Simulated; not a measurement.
# RbLaS2 (R-3m): melt, quench and glass, part 3 of 4

Aim: pack the atoms of RbLaS2 (R-3m) at random at 1.08 times the crystal's volume, melt them at 2200 K, quench, and relax to a glass.

DFT PBEsol, scalar-relativistic, plane waves, PAW. The steps go on from the part before.

### Step 13. Relaxing the quenched cell, volume free

input.yaml reads:

```yaml
crystal:
  lattice:
    - [8.009736482, 0.0, 0.0]
    - [0.0, 8.009736482, 0.0]
    - [0.0, 0.0, 8.009736482]
  atoms:
    - { symbol: La, position: [0.23041054, 0.4315835522, 0.1910799167] }
    - { symbol: La, position: [0.9589798691, 0.8422938075, 0.3812662676] }
    - { symbol: La, position: [0.6931839084, 0.523248398, 0.9289251165] }
    - { symbol: La, position: [0.4146495517, 0.9747500804, 0.3279745359] }
    - { symbol: Rb, position: [0.1618820608, 0.732224731, 0.8249579734] }
    - { symbol: Rb, position: [0.3540411438, 0.171617736, 0.8073881002] }
    - { symbol: Rb, position: [0.8397893172, 0.3032110313, 0.3858385359] }
    - { symbol: Rb, position: [0.796701187, 0.0091301831, 0.8989344504] }
    - { symbol: S, position: [0.1942305082, 0.6018159149, 0.4541429892] }
    - { symbol: S, position: [0.1574299108, 0.0392352739, 0.556797512] }
    - { symbol: S, position: [0.4455797323, 0.6996192894, 0.08686566] }
    - { symbol: S, position: [0.5411833706, 0.2483569723, 0.1311013691] }
    - { symbol: S, position: [0.9368048725, 0.6249266656, 0.1150490385] }
    - { symbol: S, position: [0.1187431694, 0.1001838775, 0.1363209354] }
    - { symbol: S, position: [0.9135377175, 0.3507276379, 0.7724324449] }
    - { symbol: S, position: [0.6485418102, 0.8680388997, 0.5471539053] }
basis:
  ecutwfc: 420
kpoints:
  mp_grid: { grid: [1, 1, 1] }
hamiltonian:
  xc: pbesol
scf:
  occupations: { method: gaussian, width: 0.05 }
output:
  forces: true
  stress: true
  eigenvalues: true
relax:
  adjacent_minimum: "off"
  f_tol: 0.05
  max_steps: 45
  cell: { stress_tol: 0.3, fix: [shape] }
```

Command:

```bash
$ dft run input.yaml --threads 8 --pin off --max-ram 14336MiB --backend cpu --events-out ev --progress --plain --runs-dir out
```

The program printed, cut to the lines that bear on the results:

```text
Warning: RAYON_NUM_THREADS=8 ignored (pool sized by the plan → 8); use --threads N
[...]
Pseudopotentials: kind: paw
Pseudopotential: La, paw, valence charge 11, recommended cutoff 420 eV (normal), La.paw
Pseudopotential: Rb, paw, valence charge 9, recommended cutoff 420 eV (normal), Rb.paw
Pseudopotential: S, paw, valence charge 6, recommended cutoff 420 eV (normal), S.paw
Functional definition: PBEsol
[...]
Crystal: 16 atoms, lattice volume = 513.872 Å³
[...]
relax step  15: F+E_penalty+E_count = -44617.29676056 eV  Δ(F+E_penalty+E_count) = -2.843e-2 eV  max|allowed force component| = 1.125e-1 eV/Å  Δτ_max = 0.2000 Å  P = -0.024 GPa  Ω = 582.501 Å³  energy of the carried Pulay correction = -9.929e-4 eV  fix = [alpha, beta, gamma, b/a, c/a]  [...]
relax step  16: F+E_penalty+E_count = -44617.30574042 eV  Δ(F+E_penalty+E_count) = -8.980e-3 eV  max|allowed force component| = 9.549e-2 eV/Å  Δτ_max = 0.1975 Å  P = -0.056 GPa  Ω = 579.584 Å³  energy of the carried Pulay correction = -9.532e-4 eV  fix = [alpha, beta, gamma, b/a, c/a]  [...]
```

### Step 14. The output, continued: the quenched cell relaxed, volume free

Output, continued:

```text
relax step  17: F+E_penalty+E_count = -44617.31519477 eV  Δ(F+E_penalty+E_count) = -9.454e-3 eV  max|allowed force component| = 1.235e-1 eV/Å  Δτ_max = 0.1307 Å  P = -0.144 GPa  Ω = 578.294 Å³  energy of the carried Pulay correction = -9.356e-4 eV  fix = [alpha, beta, gamma, b/a, c/a]  reactions: b/a -1.350, c/a +1.132 GPa; alpha -0.228, beta -0.286, gamma +0.352 GPa/rad  (7 SCF iters, dr2 threshold 5.70e-7 eV, accepted)
relax step  18: F+E_penalty+E_count = -44617.32886568 eV  Δ(F+E_penalty+E_count) = -1.367e-2 eV  max|allowed force component| = 1.547e-1 eV/Å  Δτ_max = 0.1456 Å  P = -0.062 GPa  Ω = 572.687 Å³  energy of the carried Pulay correction = -8.586e-4 eV  fix = [alpha, beta, gamma, b/a, c/a]  reactions: b/a -1.370, c/a +1.091 GPa; alpha -0.149, beta -0.272, gamma +0.332 GPa/rad  (7 SCF iters, dr2 threshold 9.53e-7 eV, accepted)
relax step  19: F+E_penalty+E_count = -44617.37778078 eV  Δ(F+E_penalty+E_count) = -4.892e-2 eV  max|allowed force component| = 1.754e-1 eV/Å  Δτ_max = 0.1906 Å  P = -0.156 GPa  Ω = 566.917 Å³  energy of the carried Pulay correction = -7.784e-4 eV  fix = [alpha, beta, gamma, b/a, c/a]  reactions: b/a -1.445, c/a +1.050 GPa; alpha -0.037, beta -0.267, gamma +0.303 GPa/rad  (7 SCF iters, dr2 threshold 1.50e-6 eV, accepted)
relax step  20: F+E_penalty+E_count = -44617.45249863 eV  Δ(F+E_penalty+E_count) = -7.472e-2 eV  max|allowed force component| = 1.833e-1 eV/Å  Δτ_max = 0.1945 Å  P = -0.169 GPa  Ω = 561.063 Å³  energy of the carried Pulay correction = -6.963e-4 eV  fix = [alpha, beta, gamma, b/a, c/a]  reactions: b/a -1.512, c/a +0.993 GPa; alpha +0.086, beta -0.240, gamma +0.265 GPa/rad  (7 SCF iters, dr2 threshold 1.60e-6 eV, accepted)
relax step  21: F+E_penalty+E_count = -44617.51344803 eV  Δ(F+E_penalty+E_count) = -6.095e-2 eV  max|allowed force component| = 1.743e-1 eV/Å  Δτ_max = 0.1946 Å  P = +0.007 GPa  Ω = 554.894 Å³  energy of the carried Pulay correction = -6.088e-4 eV  fix = [alpha, beta, gamma, b/a, c/a]  reactions: b/a -1.520, c/a +0.949 GPa; alpha +0.338, beta -0.131, gamma +0.202 GPa/rad  (7 SCF iters, dr2 threshold 1.60e-6 eV, accepted)
relax step  22: F+E_penalty+E_count = -44617.38835096 eV  Δ(F+E_penalty+E_count) = +1.251e-1 eV  max|allowed force component| = 6.580e-1 eV/Å  Δτ_max = 0.1951 Å  P = +0.985 GPa  Ω = 552.772 Å³  energy of the carried Pulay correction = -5.784e-4 eV  fix = [alpha, beta, gamma, b/a, c/a]  (7 SCF iters, dr2 threshold 1.60e-6 eV, rejected (line search))
relax step  23: F+E_penalty+E_count = -44617.55072200 eV  Δ(F+E_penalty+E_count) = -3.727e-2 eV  max|allowed force component| = 6.937e-2 eV/Å  Δτ_max = 0.0975 Å  P = +0.086 GPa  Ω = 558.171 Å³  energy of the carried Pulay correction = -6.554e-4 eV  fix = [alpha, beta, gamma, b/a, c/a]  reactions: b/a -1.503, c/a +0.967 GPa; alpha +0.306, beta -0.131, gamma +0.223 GPa/rad  (10 SCF iters, accepted)
relax step  24: F+E_penalty+E_count = -44617.56891852 eV  Δ(F+E_penalty+E_count) = -1.820e-2 eV  max|allowed force component| = 3.325e-2 eV/Å  Δτ_max = 0.1000 Å  P = -0.000 GPa  Ω = 564.630 Å³  energy of the carried Pulay correction = -7.465e-4 eV  fix = [alpha, beta, gamma, b/a, c/a]  reactions: b/a -1.475, c/a +0.964 GPa; alpha +0.294, beta -0.147, gamma +0.223 GPa/rad  (8 SCF iters, dr2 threshold 3.01e-7 eV, accepted)
relax step  25: F+E_penalty+E_count = -44617.57891687 eV  Δ(F+E_penalty+E_count) = -9.998e-3 eV  max|allowed force component| = 1.010e-1 eV/Å  Δτ_max = 0.1016 Å  P = +0.028 GPa  Ω = 570.013 Å³  energy of the carried Pulay correction = -8.215e-4 eV  fix = [alpha, beta, gamma, b/a, c/a]  reactions: b/a -1.378, c/a +0.883 GPa; alpha +0.352, beta -0.177, gamma +0.221 GPa/rad  (10 SCF iters, accepted)
relax step  26: F+E_penalty+E_count = -44617.60709470 eV  Δ(F+E_penalty+E_count) = -2.818e-2 eV  max|allowed force component| = 1.802e-1 eV/Å  Δτ_max = 0.1914 Å  P = -0.161 GPa  Ω = 582.102 Å³  energy of the carried Pulay correction = -9.875e-4 eV  fix = [alpha, beta, gamma, b/a, c/a]  reactions: b/a -1.073, c/a +0.664 GPa; alpha +0.287, beta -0.284, gamma +0.268 GPa/rad  (8 SCF iters, dr2 threshold 6.37e-7 eV, accepted)
relax step  27: F+E_penalty+E_count = -44617.64494643 eV  Δ(F+E_penalty+E_count) = -3.785e-2 eV  max|allowed force component| = 2.126e-1 eV/Å  Δτ_max = 0.1932 Å  P = -0.217 GPa  Ω = 587.593 Å³  energy of the carried Pulay correction = -1.062e-3 eV  fix = [alpha, beta, gamma, b/a, c/a]  reactions: b/a -0.768, c/a +0.455 GPa; alpha +0.310, beta -0.253, gamma +0.318 GPa/rad  (7 SCF iters, dr2 threshold 1.60e-6 eV, accepted)
relax step  28: F+E_penalty+E_count = -44617.67761641 eV  Δ(F+E_penalty+E_count) = -3.267e-2 eV  max|allowed force component| = 2.319e-1 eV/Å  Δτ_max = 0.1955 Å  P = -0.176 GPa  Ω = 590.485 Å³  energy of the carried Pulay correction = -1.100e-3 eV  fix = [alpha, beta, gamma, b/a, c/a]  reactions: b/a -0.469, c/a +0.317 GPa; alpha +0.355, beta -0.167, gamma +0.378 GPa/rad  (7 SCF iters, dr2 threshold 1.60e-6 eV, accepted)
relax step  29: F+E_penalty+E_count = -44617.67723943 eV  Δ(F+E_penalty+E_count) = +3.770e-4 eV  max|allowed force component| = 1.223e-1 eV/Å  Δτ_max = 0.1999 Å  P = +0.276 GPa  Ω = 580.804 Å³  energy of the carried Pulay correction = -9.698e-4 eV  fix = [alpha, beta, gamma, b/a, c/a]  (7 SCF iters, dr2 threshold 1.60e-6 eV, rejected (line search))
relax step  30: F+E_penalty+E_count = -44617.70581171 eV  Δ(F+E_penalty+E_count) = -2.820e-2 eV  max|allowed force component| = 6.006e-2 eV/Å  Δτ_max = 0.0999 Å  P = -0.074 GPa  Ω = 589.346 Å³  energy of the carried Pulay correction = -1.085e-3 eV  fix = [alpha, beta, gamma, b/a, c/a]  reactions: b/a -0.419, c/a +0.312 GPa; alpha +0.408, beta -0.095, gamma +0.352 GPa/rad  (10 SCF iters, accepted)
relax step  31: F+E_penalty+E_count = -44617.71652799 eV  Δ(F+E_penalty+E_count) = -1.072e-2 eV  max|allowed force component| = 3.764e-2 eV/Å  Δτ_max = 0.1000 Å  P = -0.041 GPa  Ω = 589.740 Å³  energy of the carried Pulay correction = -1.090e-3 eV  fix = [alpha, beta, gamma, b/a, c/a]  reactions: b/a -0.399, c/a +0.327 GPa; alpha +0.434, beta -0.065, gamma +0.339 GPa/rad  (7 SCF iters, dr2 threshold 2.25e-7 eV, accepted)
relax step  32: F+E_penalty+E_count = -44617.72219623 eV  Δ(F+E_penalty+E_count) = -5.668e-3 eV  max|allowed force component| = 4.785e-2 eV/Å  Δτ_max = 0.1462 Å  P = +0.014 GPa  Ω = 590.333 Å³  energy of the carried Pulay correction = -1.098e-3 eV  fix = [alpha, beta, gamma, b/a, c/a]  reactions: b/a -0.358, c/a +0.304 GPa; alpha +0.469, beta -0.050, gamma +0.316 GPa/rad  (9 SCF iters, accepted)
Basis set: ecut = 420 eV, 11513 PW (Γ), exchange–correlation on 120×120×120 points (8 copies of the dense FFT grid, shifted against one another)
Initial wavefunctions: pseudopotential atomic-orbital guess (no wavefunctions were taken with the density)
iter 1 solved again at ethr=8.37e-7 eV; its pass at ethr=3.10e-3 eV (dr2=1.07e-3 eV) is discarded
SCF iter   1: F=—  HF=-44617.725114 eV  |F-HF|=—  |Δ(HF+E_count)|=         —  Δρ=5.89e-5  dr2=2.38e-6  ethr=8.37e-7  ⟨swp⟩=4.0  Hψ=645  notcnv=0
eigensolver tolerance schedule: the retry pair's looser diagonalisation over-reported the residual by 448.75 of it (diagonalisation noise at 0.14 of the residual, at the tolerance the schedule requests for it); recorded, not acted on — ethr = c·dr2/N_el stays at c = 1.0e-1
preconditioner: auto → Resta (q_TF=auto, 2.115 Å⁻¹)  ε∞=3.4  [insulator: Δε(μ)=2.274 eV  Ē_g=10.419 eV  σ=0.050 eV  W_gap=1.00  n_scr=80 (ndim 8)  ℏωp=16.2 eV  f_vac=0.157  D(μ)=0.00/eV (n_scr^D=0)  ε∞_Penn≈3.4]
SCF iter   2: F=—  HF=-44617.725179 eV  |F-HF|=—  |Δ(HF+E_count)|=   6.51e-5  Δρ=3.08e-5  dr2=6.13e-7  ethr=1.86e-9  ⟨swp⟩=3.0  Hψ=145  notcnv=0
SCF iter   3: F=—  HF=-44617.725184 eV  |F-HF|=—  |Δ(HF+E_count)|=   5.08e-6  Δρ=2.90e-6  dr2=1.82e-8  ethr=4.79e-10  ⟨swp⟩=2.0  Hψ=140  notcnv=0
SCF iter   4: F=-44617.725184 eV  HF=-44617.725184 eV  |F-HF|=1.96e-10  |Δ(HF+E_count)|=   2.46e-8  Δρ=5.31e-7  dr2=1.31e-9  ethr=4.50e-12  ⟨swp⟩=13.0  Hψ=419  notcnv=0
SCF 33 converged in 4 iterations: F = -44617.725184 eV  dr2 = 1.31e-9
relax step  33: F+E_penalty+E_count = -44617.72518438 eV  Δ(F+E_penalty+E_count) = -2.988e-3 eV  max|allowed force component| = 4.782e-2 eV/Å  Δτ_max = 0.0000 Å  P = +0.027 GPa  Ω = 590.333 Å³  fix = [alpha, beta, gamma, b/a, c/a]  reactions: b/a -0.358, c/a +0.304 GPa; alpha +0.469, beta -0.050, gamma +0.316 GPa/rad  stress off target by 2.70e-2 GPa on what of the cell is left free  SCF on the basis re-selected at this cell (its energy is not comparable with the rows above)  (4 SCF iters)
basis re-selected at this cell: Δ(F+E_penalty+E_count) = -2.988e-3 eV, ΔP = +0.013 GPa vs the last step (what re-selecting the basis moved, of the pressure what is left beyond the Pulay correction that the steps carried, after the strain that the cell walked since its last selection, with what the two solves' SCF thresholds leave and, on support functions, any second-order correction that the steps lacked; it is no measure of the basis error at this ecutwfc). The dense FFT grid was sized anew with the basis: this SCF ran on 60×60×60 points, the steps before it on 54×54×54, so part of this shift can come from that change (see relax.cell in the input reference). This SCF's stress stands 2.70e-2 GPa from its target on what of the cell is left free (relax.cell.stress_tol is 3.00e-1 GPa) and its largest allowed force component is 4.78e-2 eV/Å (relax.f_tol is 5.00e-2 eV/Å): within both
SCF converged after 4 iterations
Free energy (F): -44617.725184 eV
Harris-Foulkes:  -44617.725184 eV  (|F-HF|=1.96e-10)
Internal energy: -44617.725184 eV  (E = F + TS)
E sigma→0 (E₀):  -44617.725184 eV
Fermi energy:    4.970970 eV
--- Per-component energies (eV) ---
  E_band       = -797.674224
  E_kinetic    = 2399.089888
  E_local      = -6529.168640  (includes V_loc(G=0)·N_el)
  E_nonlocal   = 1319.087291
  E_hartree    = 2153.568710
  E_xc         = -1843.221904
  E_vxc        = -1837.576038  (∫ρ·V_xc dr)
  E_paw        = -36268.617913  (= ΣΔE_a)
  E_vpaw       = -456.243774  (= ΣTr[D̂ρ^β])
  E_aug_tail   = 0.000008  (compensation charges beyond the density's cutoff)
  E_ewald      = -5850.130940
  E_core_change = 1.668315  (= ΣΔE_core)
  E_smearing   = -0.000000  (= −TS)
  E_closure    = -0.000000  (closes the sum)
  Σ components = -44617.725184   (vs F -44617.725184, Δ=0.00e0)
--- Forces (eV/Å), atoms counted from 1 ---
  atom   1  La    -0.00234377    -0.00932185     0.03450802
  atom   2  La    -0.04781954    -0.00105201     0.01777934
  atom   3  La     0.00322729     0.00761874    -0.00885184
  atom   4  La     0.01601565     0.00992648    -0.00938027
  atom   5  Rb     0.00077640     0.00434236    -0.03705658
  atom   6  Rb     0.01004595    -0.01148931     0.01140276
  atom   7  Rb    -0.01494240     0.01174299     0.04270809
  atom   8  Rb     0.00209728    -0.00406687     0.00771773
  atom   9  S     -0.01360757    -0.02973761    -0.02718877
  atom  10  S      0.01835956    -0.00763696    -0.00872762
  atom  11  S      0.01196850    -0.00295623    -0.00394472
  atom  12  S     -0.01404986     0.01918631     0.00417580
  atom  13  S      0.01465692     0.01254549     0.00569772
  atom  14  S     -0.00013269     0.01250068     0.00804860
  atom  15  S      0.00062870    -0.00548095    -0.01621076
  atom  16  S      0.01511530    -0.00612649    -0.02068477
  max |Σ_I F_I| component: 7.28e-6 eV/Å
--- Stress (GPa, compression-positive) ---
        0.081009      -0.315608       0.050162
       -0.315608      -0.331390      -0.468824
        0.050162      -0.468824       0.331335
  P = ⅓ Tr σ = 0.0270 GPa (0.270 kbar)
--- Band table (eV) ---
  k-point 0: bands = ["-27.8236", "-27.4739", "-27.4140", "-27.2828", "-22.5661", "-22.2620", "-21.9074", "-21.7156", "-11.9129", "-11.7930", "-11.7504", "-11.6975", "-11.4417", "-11.3938", "-11.3452", "-11.3045", "-11.2664", "-11.2134", "-11.2077", "-10.9991", "-7.1917", "-7.0021", "-6.9107", "-6.8763", "-6.7795", "-6.7175", "-6.6812", "-6.5417", "-6.4664", "-6.4318", "-6.3901", "-6.2013", "-6.1505", "-6.0848", "-5.9260", "-5.8787", "-5.8167", "-5.6889", "-5.4661", "-5.1582", "1.2809", "1.4510", "1.7121", "1.8508", "1.8681", "2.0036", "2.2309", "2.2458", "2.3329", "2.3808", "2.4335", "2.6380", "2.6933", "2.7277", "2.9234", "2.9592", "3.1843", "3.2584", "3.2691", "3.4001", "3.4522", "3.5720", "3.5920", "3.8339", "6.1081", "6.3498", "6.5414", "6.7046", "6.7614", "6.8028", "6.8706", "6.8777", "6.9208", "6.9390", "6.9615", "7.0203", "7.0716", "7.1545", "7.1745", "7.1945"]
--- Relaxed structure (32 steps of the walk, 30 accepted, 1 SCFs on fresh bases) ---
  F+E_penalty+E_count = -44617.72518438 eV   max|allowed force component| = 4.782e-2 eV/Å   (the final SCF, on the basis selected at the relaxed cell)
  cell:  # Å, volume = 590.3331 Å³
    - [8.388784408524524, 7.925937115139905e-113, 7.331713778929789e-111]
    - [7.925937115139905e-113, 8.388784408524524, 1.1176183488812812e-111]
    - [7.331713778929789e-111, 1.1176183488812812e-111, 8.388784408524524]
  atoms:
    - { symbol: La, position: [0.25383403979663055, 0.45191187545782624, 0.3075953120935828] }
    - { symbol: La, position: [0.9812881482111009, 0.8711752893946728, 0.34060197494595784] }
    - { symbol: La, position: [0.6768969988848051, 0.4985675489769062, 1.0421440376307751] }
    - { symbol: La, position: [0.3973380576995702, 0.9586294474186942, 0.2853121254602643] }
    - { symbol: Rb, position: [0.1121258711156037, 0.6304311369130039, 0.8568102229609628] }
    - { symbol: Rb, position: [0.40922639570622094, -0.0254118087913584, 0.7681580835737191] }
    - { symbol: Rb, position: [0.7805562690328829, 0.2999155351254792, 0.4301723325297022] }
    - { symbol: Rb, position: [0.9315527993059309, 0.10960015461373253, 0.7796089010887264] }
    - { symbol: S, position: [0.23974935693700686, 0.7204251186529672, 0.5018476482683192] }
    - { symbol: S, position: [0.16921911238164056, 0.1564848943471861, 0.46476865057463634] }
    - { symbol: S, position: [0.41635890627000993, 0.6784636565049759, 0.09753273493749667] }
    - { symbol: S, position: [0.5001207943423482, 0.25358288047621425, 0.1647017240835544] }
    - { symbol: S, position: [0.9560179539397988, 0.5552659801409843, 0.21492422801552669] }
    - { symbol: S, position: [0.11683226374803984, -0.028707352847353713, 0.06771619889054455] }
    - { symbol: S, position: [0.780931294258317, 0.4541070223219214, 0.7581353233026878] }
    - { symbol: S, position: [0.6836404078700938, 0.9365226719941472, 0.46619925264354245] }
```

Wall time 27 s (8 threads of Arm Neoverse V2, shared host); peak memory 0.6 GiB.

Step by step, one in 2:

```
step  energy from step 1 (eV/cell)  largest force component (eV/Å)  pressure (GPa)  volume (Å³)
   1                        0.0000                          1.0383            1.75       513.87
   3                       -0.7481                          0.3708            0.13       540.77
   5                       -1.1163                          0.1838            0.07       560.21
   7                       -1.2099                          0.1348            0.05       569.54
   9                       -1.3348                          0.1657            0.00       574.03
  11                       -1.4872                          0.1560            0.06       576.20
  13                       -1.6204                          0.1522           -0.06       579.91
  15                       -1.6996                          0.1125           -0.02       582.50
  17                       -1.7180                          0.1235           -0.14       578.29
  19                       -1.7806                          0.1754           -0.16       566.92
  21                       -1.9163                          0.1743            0.01       554.89
  23                       -1.9535                          0.0694            0.09       558.17
  25                       -1.9817                          0.1010            0.03       570.01
  27                       -2.0477                          0.2126           -0.22       587.59
 29x                       -2.0800                          0.1223            0.28       580.80
  31                       -2.1193                          0.0376           -0.04       589.74
  33                       -2.1280                          0.0478            0.03       590.33
```

Step 1 is the start. Step 33 repeats the geometry before on a plane-wave basis chosen anew for that cell, so the energy can jump there without any move; the table keeps such jumps. 2 steps were tried and not accepted (marked x).

| input's cell | before | after | change |
| --- | --- | --- | --- |
| a (Å) | 8.010 | 8.389 | +4.7 % |
| b (Å) | 8.010 | 8.389 | +4.7 % |
| c (Å) | 8.010 | 8.389 | +4.7 % |
| volume (Å³/atom) | 32.12 | 36.90 | +14.9 % |


[end of part 3 of 4]
